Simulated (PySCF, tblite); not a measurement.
# C9H12S: changes of charge, electronic excitations, part 3 of 3

tblite 0.8.0 and PySCF 2.14.0. Atoms count from 0. Earlier steps stand in the parts before.

## 18. Single point (C₉H₁₂S+ (doublet)): wB97X-D3(BJ)/STO-3G

Geometry: PBE0-D3(BJ)/def2-SVP, that of another charge or spin state.

What the job is given:

```
{"job": {"kind": "sp", "xc": "wB97X", "basis": "STO-3G", "d3": "d3bj", "grid": 2}, "charge": 1, "multiplicity": 2}
C     -2.073343     1.071134    -0.628513
C     -2.118955     0.238275     0.640790
C     -2.106357    -1.254999     0.364049
S     -0.825192     0.738542     1.854604
C      0.669719     0.338551     0.977708
C      1.257700    -0.923932     1.124008
C      2.440331    -1.230083     0.453237
C      3.049957    -0.276280    -0.361290
C      2.477657     0.987986    -0.498718
C      1.294919     1.297054     0.170737
H     -2.120688     2.146227    -0.403469
H     -2.921131     0.814368    -1.284523
H     -1.146882     0.877728    -1.191632
H     -3.031388     0.492727     1.207086
H     -2.178121    -1.834718     1.295430
H     -1.181337    -1.550647    -0.155267
H     -2.954404    -1.530320    -0.284044
H      0.778848    -1.659766     1.773399
H      2.890800    -2.218531     0.571710
H      3.978240    -0.516800    -0.884938
H      2.957809     1.741427    -1.127813
H      0.845502     2.288027     0.078890
```

The log of the run:

```text
final grid: 177088 points
cycle   1  E = -739.7818707679  dE = -5.336e-02  |g| = 8.971e-02  |ddm| = 6.346e-01
cycle   2  E = -739.7860376187  dE = -4.167e-03  |g| = 6.091e-02  |ddm| = 2.246e-01
cycle   3  E = -739.7886252651  dE = -2.588e-03  |g| = 1.034e-02  |ddm| = 9.115e-02
cycle   4  E = -739.7887268586  dE = -1.016e-04  |g| = 3.063e-03  |ddm| = 1.758e-02
cycle   5  E = -739.7887580713  dE = -3.121e-05  |g| = 1.315e-03  |ddm| = 1.288e-02
cycle   6  E = -739.7887622021  dE = -4.131e-06  |g| = 4.468e-04  |ddm| = 5.135e-03
cycle   7  E = -739.7887628121  dE = -6.100e-07  |g| = 2.422e-04  |ddm| = 1.782e-03
cycle   8  E = -739.7887630897  dE = -2.776e-07  |g| = 1.470e-04  |ddm| = 1.370e-03
cycle   9  E = -739.7887632288  dE = -1.391e-07  |g| = 1.016e-04  |ddm| = 1.002e-03
cycle  10  E = -739.7887632939  dE = -6.515e-08  |g| = 6.418e-05  |ddm| = 7.385e-04
cycle  11  E = -739.7887633260  dE = -3.204e-08  |g| = 2.601e-05  |ddm| = 7.538e-04
cycle  12  E = -739.7887633298  dE = -3.792e-09  |g| = 1.488e-05  |ddm| = 1.902e-04
converged SCF energy = -739.7887633298
```

Run time: 11 s. Hardware: 1 thread of Arm Neoverse V1, shared host; peak memory 0.78 GiB.

A normal end doesn't make this result sound: the basis STO-3G is minimal.

## 19. Single point (C9H12S): wB97X-D3(BJ)/STO-3G

Geometry: PBE0-D3(BJ)/def2-SVP, that of another charge or spin state.

What the job is given:

```
{"job": {"kind": "sp", "xc": "wB97X", "basis": "STO-3G", "d3": "d3bj", "grid": 2}, "charge": 0, "multiplicity": 1}
C     -2.379208     0.275538    -0.951758
C     -2.171793     0.277291     0.556448
C     -2.189847    -1.083876     1.237780
S     -0.738583     1.305137     1.065801
C      0.731987     0.647210     0.504622
C      0.895097    -0.547877    -0.244858
C      2.162236    -0.938674    -0.623497
C      3.283492    -0.162986    -0.272518
C      3.133218     1.018423     0.468889
C      1.874316     1.427022     0.858872
H     -2.361388     1.291664    -1.370106
H     -3.372456    -0.151782    -1.156923
H     -1.638838    -0.334385    -1.485982
H     -2.959535     0.901976     1.012611
H     -2.060615    -1.000278     2.325886
H     -1.426904    -1.770584     0.847854
H     -3.173882    -1.541005     1.053280
H      0.034603    -1.153733    -0.519763
H      2.296177    -1.856465    -1.199399
H      4.280347    -0.486396    -0.581246
H      4.007608     1.614132     0.737210
H      1.740915     2.345425     1.436580
```

The log of the run:

```text
coarse grid: 18840 points
cycle   1  E = -739.9972765846  dE =  1.845e+00  |g| = 2.892e-01  |ddm| = 6.212e+00
cycle   2  E = -740.0287468114  dE = -3.147e-02  |g| = 1.410e-01  |ddm| = 6.947e-01
cycle   3  E = -740.0346915918  dE = -5.945e-03  |g| = 3.380e-02  |ddm| = 2.232e-01
cycle   4  E = -740.0350992372  dE = -4.076e-04  |g| = 9.312e-03  |ddm| = 6.439e-02
cycle   5  E = -740.0351290452  dE = -2.981e-05  |g| = 2.540e-03  |ddm| = 1.610e-02
cycle   6  E = -740.0351315753  dE = -2.530e-06  |g| = 5.065e-04  |ddm| = 4.362e-03
final grid: 177088 points
cycle   7  E = -740.0114125994  dE = -6.910e-06  |g| = 7.190e-04  |ddm| = 6.968e-03
cycle   8  E = -740.0114128327  dE = -2.333e-07  |g| = 2.953e-04  |ddm| = 1.660e-03
cycle   9  E = -740.0114128595  dE = -2.682e-08  |g| = 1.372e-04  |ddm| = 5.727e-04
cycle  10  E = -740.0114128666  dE = -7.080e-09  |g| = 3.122e-05  |ddm| = 2.619e-04
converged SCF energy = -740.0114128666
```

Wall time 4.2 s (1 thread of Arm Neoverse V1, shared host); peak memory 0.78 GiB.

The run ended normally, but its values are not to be used for the molecule: the basis STO-3G is minimal.

## 20. Single point (C₉H₁₂S+ (doublet), CC(C)S[C]1C=CC=C[CH+]1): wB97X-D3(BJ)/STO-3G

Geometry: PBE0-D3(BJ)/def2-SVP.

The job, as its differences from that of step 19:

```diff
@@ -1,2 +1,2 @@
-{"job": {"kind": "sp", "xc": "wB97X", "basis": "STO-3G", "d3": "d3bj", "grid": 2}, "charge": 0, "multiplicity": 1}
+{"job": {"kind": "sp", "xc": "wB97X", "basis": "STO-3G", "d3": "d3bj", "grid": 2}, "charge": 1, "multiplicity": 2}
 C     -2.379208     0.275538    -0.951758
```

The log of the run:

```text
final grid: 177088 points
cycle   1  E = -739.8008251107  dE = -2.662e-02  |g| = 7.208e-02  |ddm| = 4.472e-01
cycle   2  E = -739.8037111901  dE = -2.886e-03  |g| = 5.433e-02  |ddm| = 1.918e-01
cycle   3  E = -739.8058700550  dE = -2.159e-03  |g| = 1.098e-02  |ddm| = 7.930e-02
cycle   4  E = -739.8061091412  dE = -2.391e-04  |g| = 6.954e-03  |ddm| = 2.560e-02
cycle   5  E = -739.8063068856  dE = -1.977e-04  |g| = 4.142e-03  |ddm| = 3.165e-02
cycle   6  E = -739.8063914187  dE = -8.453e-05  |g| = 2.281e-03  |ddm| = 2.456e-02
cycle   7  E = -739.8064172140  dE = -2.580e-05  |g| = 1.035e-03  |ddm| = 1.497e-02
cycle   8  E = -739.8064225902  dE = -5.376e-06  |g| = 5.004e-04  |ddm| = 7.555e-03
cycle   9  E = -739.8064238101  dE = -1.220e-06  |g| = 2.259e-04  |ddm| = 3.285e-03
cycle  10  E = -739.8064240741  dE = -2.640e-07  |g| = 1.453e-04  |ddm| = 1.566e-03
cycle  11  E = -739.8064241452  dE = -7.106e-08  |g| = 4.965e-05  |ddm| = 8.649e-04
cycle  12  E = -739.8064241579  dE = -1.269e-08  |g| = 2.850e-05  |ddm| = 3.389e-04
cycle  13  E = -739.8064241601  dE = -2.201e-09  |g| = 1.292e-05  |ddm| = 1.218e-04
converged SCF energy = -739.8064241601
```

Run time: 11 s. Hardware: 1 thread of Arm Neoverse V1, shared host; peak memory 0.78 GiB.

A normal end doesn't make this result sound: the basis STO-3G is minimal.

## 21. Changes of charge: wB97X-D3(BJ)/STO-3G

This step combines the energies above: geometries from PBE0-D3(BJ)/def2-SVP, zero-point and thermal terms from GFN2-xTB.

What the job is given:

```
{"job": {"kind": "rx", "dirs": [1], "geom": {"xc": "PBE0", "basis": "def2-SVP", "d3": "d3bj", "grid": 1}, "level": {"xc": "wB97X", "basis": "STO-3G", "d3": "d3bj"}}, "charge": 0, "multiplicity": 1}
C     -2.073343     1.071134    -0.628513
C     -2.118955     0.238275     0.640790
C     -2.106357    -1.254999     0.364049
S     -0.825192     0.738542     1.854604
C      0.669719     0.338551     0.977708
C      1.257700    -0.923932     1.124008
C      2.440331    -1.230083     0.453237
C      3.049957    -0.276280    -0.361290
C      2.477657     0.987986    -0.498718
C      1.294919     1.297054     0.170737
H     -2.120688     2.146227    -0.403469
H     -2.921131     0.814368    -1.284523
H     -1.146882     0.877728    -1.191632
H     -3.031388     0.492727     1.207086
H     -2.178121    -1.834718     1.295430
H     -1.181337    -1.550647    -0.155267
H     -2.954404    -1.530320    -0.284044
H      0.778848    -1.659766     1.773399
H      2.890800    -2.218531     0.571710
H      3.978240    -0.516800    -0.884938
H      2.957809     1.741427    -1.127813
H      0.845502     2.288027     0.078890
```

Output (the driver's rows laid out field by field):

```text
ionisation and electron attachment, wB97X-D3(BJ)/STO-3G // PBE0-D3(BJ)/def2-SVP

row 1
  change                  oxidation
  charge                  1
  multiplicity            2
  vertical_ev             6.2595
  vertical_s2             0.752
  formula                 C9H12S
  smiles                  CC(C)S[C]1C=CC=C[CH+]1
  kept                    yes
  pieces                  1
  point_group             C1
  adiabatic_electronic_ev 5.7789
  adiabatic_ev            5.7394
  free_energy_ev          5.7025
  s2                      0.788
  bonds_moved             3 4 1.779 1.706; 4 9 1.4 1.428; 4 5 1.4 1.42; 5 6 1.394 1.379
  vertical_back_ev        5.578
  relaxation_parent_ev    0.2009
  relaxation_ion_ev       0.4806
  reorganisation_ev       0.6815
```

Wall time 30 s (1 thread of Arm Neoverse V1, shared host); peak memory 0.78 GiB.

Diagnosis: the input is at fault (the basis is minimal or nearly so), so its values are no properties of the molecule.

## 22. Outcome

This closing draws on all 3 parts.

| quantity | value |
| --- | --- |
| strongest single infrared mode (GFN2-xTB) | 3020 cm⁻¹, 80 km/mol |
| zero-point energy (GFN2-xTB) | 114.0 kcal/mol |
| point group | Cs |
| rotational constants (main isotopes) | 2.05, 0.76, 0.72 GHz |
| ionisation energy (wB97X-D3(BJ)/ma-def2-SVP) | vertical 8.63 eV, adiabatic 7.92 eV |
| lowest singlet (B3LYP/def2-SVPD) | 4.30 eV (288 nm), f = 0.000 |
| brightest single state of those computed | state 4, 5.71 eV, f = 0.151 |
| runs | 0 failed, 5 ended on unsound input |

What this shows: No mode is imaginary among the 60: a minimum at this level. Unscaled tight-binding wavenumbers are off by several per cent, some by more. Its intensities can rank the bands wrongly. The optimisation took 3 steps and gained 0.067 eV; among the close pairs (by a distance rule), C4–C5 changed most, from 1.386 to 1.400 Å (PBE0/def2-SVP). No frequency check was run at this level, so the end point may be a saddle. At wB97X-D3(BJ)/ma-def2-SVP, relaxation with the zero-point term after oxidation moves the energy taken up from 8.63 eV (vertical) to 7.92 eV (adiabatic, with zero-point energy). The lowest singlet, at 4.30 eV, is HOMO→LUMO 0.99 and is dark; of the 6 states computed, the strongest absorption comes from state 4 at 5.71 eV.
